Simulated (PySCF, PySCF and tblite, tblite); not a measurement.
# C₅H₆O₂: conformers and averaged spectra, part 3 of 3

PySCF and tblite. Atoms count from 0. Earlier steps stand in the parts before.

## Step 13: Shieldings, conformer 2: LC-wPBE/pcSseg-1

The job: settings as JSON, then the geometry in Å.

```
{"job": {"xc": "LC-wPBE", "basis": "pcSseg-1", "kind": "nmr", "pop": false}, "charge": 0, "multiplicity": 1}
C      2.078364    -0.323008    -0.708433
O      1.126646     0.655610    -1.018613
C     -0.115300     0.459516    -0.544051
C     -0.624983    -0.632012     0.234733
C     -1.942090    -0.339014     0.444147
O     -2.270508     0.823644    -0.134127
C     -1.164702     1.318185    -0.738029
H      3.023645    -0.008589    -1.168591
H      2.229042    -0.418350     0.381957
H      1.798369    -1.311719    -1.114450
H     -0.094435    -1.511217     0.590765
H     -2.736421    -0.859092     0.973740
H     -1.256947     2.266019    -1.258041
```

Log:

```text
coarse grid: 11328 points
cycle   1  E = -344.1205345841  dE =  1.736e+00  |g| = 6.563e-01  |ddm| = 3.281e+00
cycle   2  E = -344.1382809529  dE = -1.775e-02  |g| = 6.551e-01  |ddm| = 7.768e-01
cycle   3  E = -344.2051402246  dE = -6.686e-02  |g| = 7.273e-02  |ddm| = 3.967e-01
cycle   4  E = -344.2060951801  dE = -9.550e-04  |g| = 2.967e-02  |ddm| = 7.391e-02
cycle   5  E = -344.2062663339  dE = -1.712e-04  |g| = 1.152e-02  |ddm| = 3.147e-02
cycle   6  E = -344.2062919108  dE = -2.558e-05  |g| = 2.934e-03  |ddm| = 1.031e-02
cycle   7  E = -344.2062936509  dE = -1.740e-06  |g| = 6.248e-04  |ddm| = 2.877e-03
final grid: 110688 points
cycle   8  E = -344.2807885844  dE = -4.429e-05  |g| = 6.445e-03  |ddm| = 2.836e-02
cycle   9  E = -344.2807883391  dE =  2.453e-07  |g| = 6.811e-03  |ddm| = 7.329e-03
cycle  10  E = -344.2807958481  dE = -7.509e-06  |g| = 5.940e-04  |ddm| = 3.608e-03
cycle  11  E = -344.2807959141  dE = -6.600e-08  |g| = 2.120e-04  |ddm| = 5.424e-04
cycle  12  E = -344.2807959239  dE = -9.731e-09  |g| = 9.801e-05  |ddm| = 2.561e-04
cycle  13  E = -344.2807959257  dE = -1.836e-09  |g| = 1.479e-05  |ddm| = 8.829e-05
cycle  14  E = -344.2807959258  dE = -1.069e-10  |g| = 4.527e-06  |ddm| = 3.944e-05
converged SCF energy = -344.2807959258

GIAO shielding tensors (ppm)
atom      isotropic    diamagn.    paramagn.     s11        s22        s33       span
  0 C      132.423     245.264    -112.841    106.965    107.420    182.884     75.919
  1 O      293.158     395.490    -102.333    212.841    327.051    339.581    126.741
  2 C       29.711     253.958    -224.248    -37.793     28.701     98.224    136.017
  3 C       80.895     258.028    -177.133     -6.916     81.315    168.287    175.204
  4 C       37.841     253.939    -216.099    -42.977     43.191    113.308    156.285
  5 O       63.622     397.042    -333.420    -82.100    -10.145    283.111    365.211
  6 C       54.412     252.682    -198.270     -7.695     56.835    114.096    121.791
  7 H       27.426      27.602      -0.176     23.082     25.749     33.446     10.364
  8 H       27.850      30.062      -2.212     24.582     25.423     33.544      8.962
  9 H       27.836      29.474      -1.638     24.522     25.471     33.516      8.994
 10 H       25.038      32.515      -7.477     22.551     25.119     27.444      4.892
 11 H       24.109      29.701      -5.592     21.016     25.159     26.152      5.136
 12 H       24.029      30.217      -6.189     20.893     24.930     26.264      5.371
```

Wall time 21 s (1 thread of Arm Neoverse V2, shared host); peak memory 0.85 GiB.

Key values: HOMO -8.67 eV, LUMO 2.61 eV; dipole 2.07 D.

## Step 14: Boltzmann average: properties at LC-wPBE/pcSseg-1

The job: settings as JSON, then the geometry in Å.

```
{"job": {"study": "conf", "smiles": "COc1ccoc1", "search": {"seed": 204, "n_embed": 90, "ff_keep": 14, "window": 3.0, "nmax": 8, "temps": [250, 273.15, 298.15, 323.15, 373.15], "t_ref": 298.15, "order": 0.001, "geom": true}, "level": {"nmr": {"xc": "LC-wPBE", "basis": "pcSseg-1"}, "change": "LC-wPBE/pcSseg-1", "top": 4}, "kind": "conf"}, "charge": 0, "multiplicity": 1}
C      2.173935     0.106736    -0.362115
O      0.988998     0.168459    -1.106029
C     -0.142188    -0.016567    -0.411713
C     -1.443005    -0.006444    -1.008618
C     -2.311023    -0.226228     0.017623
O     -1.655700    -0.369622     1.180119
C     -0.327923    -0.242497     0.928450
H      2.293919    -0.879896     0.123294
H      3.006468     0.267723    -1.058892
H      2.200818     0.888295     0.419714
H     -1.673113     0.144935    -2.059999
H     -3.394574    -0.303401     0.062783
H      0.340137    -0.332874     1.778538
```

Log:

```text
conformer  sym    E(xTB)   E(DFT)   G(298.15 K)  weight  dipole/D
    1     Cs      0.000    0.000    0.000   0.9256    1.063
    2     Cs      0.865    1.539    1.494   0.0744    2.072

mean shielding (ppm) by class
class atoms           250 K   273.15 K   298.15 K   323.15 K   373.15 K
  0 C  0              132.0    132.006    132.012    132.019    132.031
  1 O  1            278.304    278.503    278.725    278.948    279.385
  2 C  2             27.831     27.856     27.884     27.912     27.967
  3 C  3             75.344     75.419     75.502     75.585     75.748
  4 C  4             36.692     36.707     36.724     36.742     36.775
  5 O  5             74.029      73.89     73.734     73.577     73.271
  6 C  6             60.399     60.318     60.229     60.139     59.963
  7 H  7,8,9         27.765     27.764     27.763     27.762     27.761
  8 H  10            24.914     24.916     24.918      24.92     24.923
  9 H  11            24.106     24.106     24.106     24.106     24.107
 10 H  12            24.412     24.407     24.401     24.396     24.384
```

Run time: 42 s. Hardware: 1 thread of Arm Neoverse V2, shared host. This counts the runs that the step sums up.

Against the first level, at 298 K (shifts, ppm; largest changes first):

| atoms | PBE0/pcSseg-1 in chloroform | LC-wPBE/pcSseg-1 | change |
| --- | --- | --- | --- |
| O1 | 76.6 | 60.0 | -16.6 |
| O5 | 276.4 | 265.0 | -11.4 |
| C4 | 147.2 | 151.8 | +4.6 |
| C3 | 109.1 | 113.1 | +3.9 |
| C2 | 157.4 | 160.7 | +3.3 |
| C6 | 125.3 | 128.3 | +3.1 |
| C0 | 57.7 | 56.6 | -1.1 |
| H12 | 7.14 | 6.93 | -0.22 |
| H7, H8, H9 | 3.71 | 3.56 | -0.15 |
| H11 | 7.35 | 7.22 | -0.13 |

Weights: from B3LYP/def2-TZVP in chloroform energies 1: 92 %, 2: 8 %; from LC-wPBE/pcSseg-1 energies 1: 93 %, 2: 7 % (with a dispersion term where the level has one and the same thermal terms, so they don't follow from the SCF energies alone). Times: 2.1 min and 42 s.

## Step 15: Summary of results

This closing draws on all 3 parts.

| quantity | value |
| --- | --- |
| conformers | 2; the first in weight is no. 1 (Cs), 92 % at 298 K |
| root-mean-square dipole | 1.28 D |
| averaged $^{13}$C shifts (PBE0/pcSseg-1 in chloroform) | 157.4, 147.2, 125.3, 109.1, 57.7 ppm |
| averaged $^{1}$H shifts (PBE0/pcSseg-1 in chloroform) | 7.35, 7.14, 6.50, 3.71 ppm |

At 298 K conformer 1 holds 92 % of the ensemble (95 % at 250 K, 87 % at 373 K). Among conformers over 5 %, C3 differs by 4.8 ppm, while the average moves by 0.4 ppm from 250 to 373 K. Between PBE0/pcSseg-1 in chloroform and LC-wPBE/pcSseg-1, O1 changes most, by 16.6 ppm; the energies behind both averages, dispersion terms included where typed, rank the same conformer first.
